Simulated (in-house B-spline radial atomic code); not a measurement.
**Fr²⁺: a test of the number of damped steps**

How far can the number of damped steps be changed before the Fr²⁺ run goes wrong?

Method: scalar-relativistic (spin-free one-electron X2C) Hartree-Fock, spin-polarised, average of configuration, Fermi nucleus, basis-set limit. Code: in-house B-spline radial atomic code version 1.

## 1. Starting point

| Property | Result |
| --- | --- |
| element | francium (Z = 87) |
| charge | +2 |
| electrons | 85 |
| configuration | [Xe] 4f14 5d10 6s2 6p5 |
| Hamiltonian | scalar-relativistic (X2C) |
| nucleus | Fermi, rms radius 5.695 fm |

The outer shells:

[Xe] 4f14 5d10 6s2 6p5
```
[Xe] core
4f [↑↓][↑↓][↑↓][↑↓][↑↓][↑↓][↑↓]
5d [↑↓][↑↓][↑↓][↑↓][↑↓]
6s [↑↓]
6p [↑↓][↑↓][↑ ]
```

Where spins are not typed, each open shell is filled with up spins first.

A run counts as converged when the orbital gradient is under the tolerance times 87 hartree (or under the basis's noise floor) and the energy moved by less than 1e-8 hartree times the root of its size. Energy differences under 7e-05 hartree are noise.

## 2. Reference run with standard settings

The run's settings:

```ini
Z = 87
electrons = 85.0
configuration = [Xe] 4f14 5d10 6s2 6p5
hamiltonian = x2c
method = hf
spin_polarised = True
nucleus = fermi
rms_radius = 5.6951
mass_number = 223
atomic_mass = 223.019734241
speed_of_light = 137.035999084
knot_spacing = 0.22
spline_order = 8
gauss_points = 12
box_radius = 22.22
max_iterations = 70
damping = 0.5
damped_steps = 3
diis_vectors = 10
tolerance = 1e-08
start = Thomas-Fermi
```

The run is started by

```console
> python run_scf.py task.json out
```

One command runs all members of the session, one after another, from task.json.

From the run's result record (rounded, not every field):

```text
status: converged
scf [iteration, energy, orbital gradient]:
  - [1, -24255.7237121, 1.15]
  - [2, -24257.5976919, 0.0838]
  - [3, -24257.6779477, 0.0286]
  - [4, -24257.6866853, 0.0125]
  - [5, -24257.6885079, 0.00245]
  - [6, -24257.6886464, 0.000489]
  - [7, -24257.6886588, 0.000197]
  - [8, -24257.6886609, 6.74e-05]
  - [9, -24257.6886612, 1.08e-05]
  - [10, -24257.6886612, 6.02e-07]
energy [hartree]: {"total": -24257.6886612, "kinetic": 28915.137054, "nuclear": -61917.4972275, "coulomb": 9176.27585401, "exact_exchange": -431.6043417}
orbitals [hartree, bohr; first row names the columns]:
  - ["name", "occ", "eps", "<r>"]
  - ["1s up", 1.0, -3738.5862, 0.01389]
  - ["1s down", 1.0, -3738.584, 0.01389]
  - ["2s up", 1.0, -690.51876, 0.061214]
  - ["2s down", 1.0, -690.518, 0.061214]
  - ["2p up", 3.0, -587.5998, 0.056438]
  - ["2p down", 3.0, -587.59784, 0.056439]
  - ["3s up", 1.0, -173.69393, 0.15958]
  - ["3s down", 1.0, -173.69211, 0.15958]
  - ["3p up", 3.0, -144.14362, 0.16227]
  - ["3p down", 3.0, -144.1409, 0.16227]
  - ["3d up", 5.0, -114.449, 0.14841]
  - ["3d down", 5.0, -114.448, 0.14841]
  - ["4s up", 1.0, -44.05449, 0.34981]
  - ["4s down", 1.0, -44.050666, 0.34982]
  - ["4p up", 3.0, -34.177657, 0.37269]
  - ["4p down", 3.0, -34.173119, 0.37271]
  - ["4d up", 5.0, -22.858962, 0.39019]
  - ["4d down", 5.0, -22.856794, 0.39017]
  - ["5s up", 1.0, -9.7903826, 0.75618]
  - ["5s down", 1.0, -9.7798213, 0.75653]
  - ["5p up", 3.0, -6.7577561, 0.84771]
  - ["5p down", 3.0, -6.7476494, 0.84883]
  - ["4f up", 7.0, -10.707928, 0.3964]
  - ["4f down", 7.0, -10.706308, 0.39638]
  - ["5d up", 5.0, -3.1264751, 1.0334]
  - ["5d down", 5.0, -3.1174545, 1.0292]
  - ["6s up", 1.0, -1.9323155, 1.7776]
  - ["6s down", 1.0, -1.833416, 1.7684]
  - ["6p up", 3.0, -1.1767035, 2.1437]
  - ["6p down", 2.0, -1.1274065, 2.1588]
sum_r [bohr^k]: {"-1": 745.0915, "1": 46.86309, "2": 57.32793}
specific_mass_shift [hartree m_e]: -9853.727
```

It took 0.55 s on 1 thread, shared host.

## 3. Number of damped steps 0

Changes to the settings of step 2:

```diff
@@ -17,3 +17,3 @@
 damping = 0.5
-damped_steps = 3
+damped_steps = 0
 diis_vectors = 10
```

Result record:

```text
status: converged
scf [iteration, energy, orbital gradient]:
  - [1, -24255.7237121, 1.15]
  - [2, -24257.5976919, 0.0838]
  - [3, -24257.6769154, 0.0356]
  - [4, -24257.6879816, 0.00515]
  - [5, -24257.6886217, 0.000931]
  - [6, -24257.6886579, 0.000253]
  - [7, -24257.6886612, 3.05e-05]
  - [8, -24257.6886612, 1.79e-06]
  - [9, -24257.6886612, 2.12e-07]
energy [hartree]: {"total": -24257.6886612, "kinetic": 28915.1369628, "nuclear": -61917.4970866, "coulomb": 9176.2758025, "exact_exchange": -431.6043399}
orbitals [hartree, bohr; first row names the columns]:
  - ["name", "occ", "eps", "<r>"]
  - ["1s up", 1.0, -3738.5862, 0.01389]
  - ["1s down", 1.0, -3738.584, 0.01389]
  - ["2s up", 1.0, -690.51876, 0.061214]
  - ["2s down", 1.0, -690.51801, 0.061214]
  - ["2p up", 3.0, -587.5998, 0.056438]
  - ["2p down", 3.0, -587.59784, 0.056439]
  - ["3s up", 1.0, -173.69393, 0.15958]
  - ["3s down", 1.0, -173.69211, 0.15958]
  - ["3p up", 3.0, -144.14362, 0.16227]
  - ["3p down", 3.0, -144.1409, 0.16227]
  - ["3d up", 5.0, -114.449, 0.14841]
  - ["3d down", 5.0, -114.448, 0.14841]
  - ["4s up", 1.0, -44.054491, 0.34981]
  - ["4s down", 1.0, -44.050666, 0.34982]
  - ["4p up", 3.0, -34.177657, 0.37269]
  - ["4p down", 3.0, -34.173119, 0.37271]
  - ["4d up", 5.0, -22.858962, 0.39019]
  - ["4d down", 5.0, -22.856794, 0.39017]
  - ["5s up", 1.0, -9.7903826, 0.75618]
  - ["5s down", 1.0, -9.7798214, 0.75653]
  - ["5p up", 3.0, -6.7577562, 0.84771]
  - ["5p down", 3.0, -6.7476495, 0.84883]
  - ["4f up", 7.0, -10.707928, 0.3964]
  - ["4f down", 7.0, -10.706308, 0.39638]
  - ["5d up", 5.0, -3.1264752, 1.0334]
  - ["5d down", 5.0, -3.1174546, 1.0292]
  - ["6s up", 1.0, -1.9323155, 1.7776]
  - ["6s down", 1.0, -1.8334161, 1.7684]
  - ["6p up", 3.0, -1.1767034, 2.1437]
  - ["6p down", 2.0, -1.1274068, 2.1588]
sum_r [bohr^k]: {"-1": 745.0915, "1": 46.86309, "2": 57.32794}
energy_minus_base [hartree]: 1.01863407e-10
```

Wall time 0.49 s (1 thread, shared host).

energy_minus_base is the energy less that of the reference run.

## 4. Number of damped steps 1

Changes to the settings of step 3:

```diff
@@ -17,3 +17,3 @@
 damping = 0.5
-damped_steps = 0
+damped_steps = 1
 diis_vectors = 10
```

Result record:

```text
status: converged
scf [iteration, energy, orbital gradient]:
  - [1, -24255.7237121, 1.15]
  - [2, -24257.5976919, 0.0838]
  - [3, -24257.6705593, 0.0444]
  - [4, -24257.6878446, 0.00603]
  - [5, -24257.688621, 0.000973]
  - [6, -24257.6886579, 0.000255]
  - [7, -24257.6886611, 3.12e-05]
  - [8, -24257.6886612, 2.07e-06]
  - [9, -24257.6886612, 2.15e-07]
energy [hartree]: {"total": -24257.6886612, "kinetic": 28915.1369652, "nuclear": -61917.497088, "coulomb": 9176.2758016, "exact_exchange": -431.60433991}
orbitals [hartree, bohr; first row names the columns]:
  - ["name", "occ", "eps", "<r>"]
  - ["1s up", 1.0, -3738.5862, 0.01389]
  - ["1s down", 1.0, -3738.584, 0.01389]
  - ["2s up", 1.0, -690.51876, 0.061214]
  - ["2s down", 1.0, -690.51801, 0.061214]
  - ["2p up", 3.0, -587.5998, 0.056438]
  - ["2p down", 3.0, -587.59784, 0.056439]
  - ["3s up", 1.0, -173.69393, 0.15958]
  - ["3s down", 1.0, -173.69211, 0.15958]
  - ["3p up", 3.0, -144.14362, 0.16227]
  - ["3p down", 3.0, -144.1409, 0.16227]
  - ["3d up", 5.0, -114.449, 0.14841]
  - ["3d down", 5.0, -114.448, 0.14841]
  - ["4s up", 1.0, -44.054491, 0.34981]
  - ["4s down", 1.0, -44.050666, 0.34982]
  - ["4p up", 3.0, -34.177657, 0.37269]
  - ["4p down", 3.0, -34.173119, 0.37271]
  - ["4d up", 5.0, -22.858962, 0.39019]
  - ["4d down", 5.0, -22.856794, 0.39017]
  - ["5s up", 1.0, -9.7903826, 0.75618]
  - ["5s down", 1.0, -9.7798214, 0.75653]
  - ["5p up", 3.0, -6.7577562, 0.84771]
  - ["5p down", 3.0, -6.7476495, 0.84883]
  - ["4f up", 7.0, -10.707928, 0.3964]
  - ["4f down", 7.0, -10.706308, 0.39638]
  - ["5d up", 5.0, -3.1264752, 1.0334]
  - ["5d down", 5.0, -3.1174546, 1.0292]
  - ["6s up", 1.0, -1.9323155, 1.7776]
  - ["6s down", 1.0, -1.8334161, 1.7684]
  - ["6p up", 3.0, -1.1767034, 2.1437]
  - ["6p down", 2.0, -1.1274068, 2.1588]
sum_r [bohr^k]: {"-1": 745.0915, "1": 46.86309, "2": 57.32794}
energy_minus_base [hartree]: 1.01863407e-10
```

Run time: 0.48 s. Hardware: 1 thread, shared host.

## 5. Number of damped steps 8

Changes to the settings of step 4:

```diff
@@ -17,3 +17,3 @@
 damping = 0.5
-damped_steps = 1
+damped_steps = 8
 diis_vectors = 10
```

Result record:

```text
status: converged
scf [iteration, energy, orbital gradient]:
  - [1, -24255.7237121, 1.15]
  - [2, -24257.5976919, 0.0838]
  - [3, -24257.6779477, 0.0286]
  - [4, -24257.6866853, 0.0125]
  - [5, -24257.6881571, 0.00572]
  - [6, -24257.6884937, 0.00266]
  - [7, -24257.6885962, 0.00125]
  - [8, -24257.6886341, 0.000688]
  - [9, -24257.6886494, 0.000447]
  - [10, -24257.6886598, 0.000161]
  - [11, -24257.688661, 4.92e-05]
  - [12, -24257.6886612, 6.03e-06]
  - [13, -24257.6886612, 1.09e-06]
  - [14, -24257.6886612, 6.59e-08]
energy [hartree]: {"total": -24257.6886612, "kinetic": 28915.1368957, "nuclear": -61917.4969294, "coulomb": 9176.27571011, "exact_exchange": -431.60433765}
orbitals [hartree, bohr; first row names the columns]:
  - ["name", "occ", "eps", "<r>"]
  - ["1s up", 1.0, -3738.5862, 0.01389]
  - ["1s down", 1.0, -3738.584, 0.01389]
  - ["2s up", 1.0, -690.51877, 0.061214]
  - ["2s down", 1.0, -690.51801, 0.061214]
  - ["2p up", 3.0, -587.5998, 0.056438]
  - ["2p down", 3.0, -587.59784, 0.056439]
  - ["3s up", 1.0, -173.69393, 0.15958]
  - ["3s down", 1.0, -173.69211, 0.15958]
  - ["3p up", 3.0, -144.14362, 0.16227]
  - ["3p down", 3.0, -144.1409, 0.16227]
  - ["3d up", 5.0, -114.449, 0.14841]
  - ["3d down", 5.0, -114.44801, 0.14841]
  - ["4s up", 1.0, -44.054492, 0.34981]
  - ["4s down", 1.0, -44.050667, 0.34982]
  - ["4p up", 3.0, -34.177658, 0.37269]
  - ["4p down", 3.0, -34.17312, 0.37271]
  - ["4d up", 5.0, -22.858963, 0.39019]
  - ["4d down", 5.0, -22.856795, 0.39017]
  - ["5s up", 1.0, -9.7903833, 0.75618]
  - ["5s down", 1.0, -9.7798221, 0.75653]
  - ["5p up", 3.0, -6.7577568, 0.84771]
  - ["5p down", 3.0, -6.7476501, 0.84883]
  - ["4f up", 7.0, -10.707929, 0.3964]
  - ["4f down", 7.0, -10.706309, 0.39638]
  - ["5d up", 5.0, -3.1264757, 1.0334]
  - ["5d down", 5.0, -3.1174551, 1.0292]
  - ["6s up", 1.0, -1.9323156, 1.7776]
  - ["6s down", 1.0, -1.8334164, 1.7684]
  - ["6p up", 3.0, -1.1767035, 2.1437]
  - ["6p down", 2.0, -1.127407, 2.1588]
sum_r [bohr^k]: {"-1": 745.0915, "1": 46.86309, "2": 57.32795}
energy_minus_base [hartree]: 9.82254278e-11
```

Run time: 0.69 s. Hardware: 1 thread, shared host.

## 6. Number of damped steps 30

Changes to the settings of step 5:

```diff
@@ -17,3 +17,3 @@
 damping = 0.5
-damped_steps = 8
+damped_steps = 30
 diis_vectors = 10
```

Result record:

```text
status: converged
scf [iteration, energy, orbital gradient]:
  - [1, -24255.7237121, 1.15]
  - [2, -24257.5976919, 0.0838]
  - [3, -24257.6779477, 0.0286]
  - [4, -24257.6866853, 0.0125]
  - [5, -24257.6881571, 0.00572]
  - [6, -24257.6884937, 0.00266]
  - [7, -24257.6885962, 0.00125]
  - [8, -24257.6886341, 0.000688]
  - [9, -24257.6886494, 0.000447]
  - [10, -24257.688656, 0.000292]
  - [11, -24257.6886589, 0.0002]
  - [12, -24257.6886601, 0.000136]
  - [13, -24257.6886607, 9.23e-05]
  - [14, -24257.6886609, 6.26e-05]
  - [15, -24257.6886611, 4.24e-05]
  - [16, -24257.6886611, 2.87e-05]
  - [17, -24257.6886612, 1.94e-05]
  - [18, -24257.6886612, 1.31e-05]
  - [19, -24257.6886612, 8.89e-06]
  - [20, -24257.6886612, 6.02e-06]
  - [21, -24257.6886612, 4.08e-06]
  - [22, -24257.6886612, 2.81e-06]
  - [23, -24257.6886612, 1.94e-06]
  - [24, -24257.6886612, 1.34e-06]
  - [25, -24257.6886612, 9.22e-07]
  - [26, -24257.6886612, 6.34e-07]
energy [hartree]: {"total": -24257.6886612, "kinetic": 28915.1369098, "nuclear": -61917.4969354, "coulomb": 9176.27570172, "exact_exchange": -431.604337352}
orbitals [hartree, bohr; first row names the columns]:
  - ["name", "occ", "eps", "<r>"]
  - ["1s up", 1.0, -3738.5862, 0.01389]
  - ["1s down", 1.0, -3738.584, 0.01389]
  - ["2s up", 1.0, -690.51877, 0.061214]
  - ["2s down", 1.0, -690.51801, 0.061214]
  - ["2p up", 3.0, -587.5998, 0.056438]
  - ["2p down", 3.0, -587.59784, 0.056439]
  - ["3s up", 1.0, -173.69393, 0.15958]
  - ["3s down", 1.0, -173.69211, 0.15958]
  - ["3p up", 3.0, -144.14362, 0.16227]
  - ["3p down", 3.0, -144.1409, 0.16227]
  - ["3d up", 5.0, -114.449, 0.14841]
  - ["3d down", 5.0, -114.44801, 0.14841]
  - ["4s up", 1.0, -44.054492, 0.34981]
  - ["4s down", 1.0, -44.050667, 0.34982]
  - ["4p up", 3.0, -34.177659, 0.37269]
  - ["4p down", 3.0, -34.173121, 0.37271]
  - ["4d up", 5.0, -22.858963, 0.39019]
  - ["4d down", 5.0, -22.856796, 0.39017]
  - ["5s up", 1.0, -9.7903834, 0.75618]
  - ["5s down", 1.0, -9.7798224, 0.75653]
  - ["5p up", 3.0, -6.757757, 0.84771]
  - ["5p down", 3.0, -6.7476504, 0.84883]
  - ["4f up", 7.0, -10.707929, 0.3964]
  - ["4f down", 7.0, -10.706309, 0.39638]
  - ["5d up", 5.0, -3.1264759, 1.0334]
  - ["5d down", 5.0, -3.1174554, 1.0292]
  - ["6s up", 1.0, -1.9323152, 1.7776]
  - ["6s down", 1.0, -1.8334172, 1.7684]
  - ["6p up", 3.0, -1.1767034, 2.1437]
  - ["6p down", 2.0, -1.1274075, 2.1588]
sum_r [bohr^k]: {"-1": 745.0915, "1": 46.86309, "2": 57.32796}
energy_minus_base [hartree]: 1.23691279e-10
```

It took 1.2 s on 1 thread, shared host.

## 7. Results

| run | outcome | iterations | energy less the reference (hartree) |
| --- | --- | --- | --- |
| reference | converged | 10 | 0 |
| number of damped steps 0 | converged | 9 | below noise |
| number of damped steps 1 | converged | 9 | below noise |
| number of damped steps 8 | converged | 14 | below noise |
| number of damped steps 30 | converged | 26 | below noise |

Of 4 changed inputs, 4 gave the reference energy within 7e-05 hartree. Among the runs that reach the reference energy the iterations number 9 to 26, against 10: this setting changes the number of steps, not the answer. No value tried here spoils the result.
